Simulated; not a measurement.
# RuF5: a trial structure relaxed, part 2 of 3

The task: take a trial cell of RuF5 to zero force and stress.

DFT PBE, scalar-relativistic, plane waves, PAW. The steps go on from the part before.

## (4) Another rough relaxation

The end of the coarse run is made exact in the group found at a tolerance of 0.06 Å and reduced to its primitive cell.

The input, input.yaml:

```yaml
crystal:
  lattice:
    - [0.0, 3.1482282988, 3.1482282988]
    - [3.1482282988, 0.0, 3.1482282988]
    - [3.1482282988, 3.1482282988, 0.0]
  atoms:
    - { symbol: Ru, position: [0.0, 0.0, 0.0], spin: 4.15 }
    - { symbol: F, position: [0.75, 0.75, 0.75], spin: 0.36 }
    - { symbol: F, position: [0.3743541908, 0.3743541908, 0.8769374275], spin: -0.4 }
    - { symbol: F, position: [0.3743541908, 0.8769374275, 0.3743541908], spin: -0.4 }
    - { symbol: F, position: [0.8769374275, 0.3743541908, 0.3743541908], spin: -0.4 }
    - { symbol: F, position: [0.3743541908, 0.3743541908, 0.3743541908], spin: -0.4 }
basis:
  ecutwfc: 420
kpoints:
  mp_grid: { grid: [6, 6, 6] }
hamiltonian:
  xc: pbe
scf:
  occupations: { method: gaussian, width: 0.1 }
  lower_state_search: "off"
output:
  forces: true
  stress: true
  eigenvalues: true
  populations: true
magnetization:
  spin_polarized: true
relax:
  adjacent_minimum: "off"
  f_tol: 0.04
  max_steps: 70
  cell: { stress_tol: 0.4 }
```

The run is started by

```bash
dft run input.yaml --threads 1 --pin off --max-ram 2560MiB --backend cpu --events-out ev --progress --plain --runs-dir out
```

The program printed, cut to the lines that bear on the results:

```text
[...]
relax step   2: F+E_penalty+E_count = -9906.98676608 eV  Δ(F+E_penalty+E_count) = -3.144e-8 eV  max|allowed force component| = 7.772e-4 eV/Å  Δτ_max = 0.0000 Å  P = -0.099 GPa  Ω = 62.406 Å³  stress off target by 9.95e-2 GPa  SCF on the basis re-selected at this cell (its energy is not [...]
SCF converged after 3 iterations
Magnetization: 3.0000 μB (27.0000 up, 24.0000 down)
[...]
    - { symbol: F, position: [0.876937427525, 0.374354190825, 0.374354190825] }
    - { symbol: F, position: [0.374354190825, 0.374354190825, 0.374354190825] }
--- Löwdin populations: 6 sites ---
  site symbol       q [e]    m [muB]
     0     Ru     14.2670     3.9978
     1      F      7.4702     0.3493
     2      F      7.2738    -0.3552
     3      F      7.2738    -0.3552
     4      F      7.2738    -0.3552
     5      F      7.2738    -0.3552
  spilling = 0.003290 (of n_electrons = 51.000000)
```

Wall time 19 s (1 thread of Arm Neoverse V1, shared host); peak memory 0.35 GiB.

Site by site:

| atom | moment in the atom's sphere (μB) | Löwdin electrons |
| --- | --- | --- |
| Ru1 | 3.77 | 14.27 |
| F2 | 0.33 | 7.47 |
| F3 | -0.37 | 7.27 |
| F4 | -0.37 | 7.27 |
| F5 | -0.37 | 7.27 |
| F6 | -0.37 | 7.27 |

The Löwdin counts miss 0.17 of the 51 electrons, which the atomic orbitals do not span, so they are no charges.

(Part 2 of 3 ends here.)
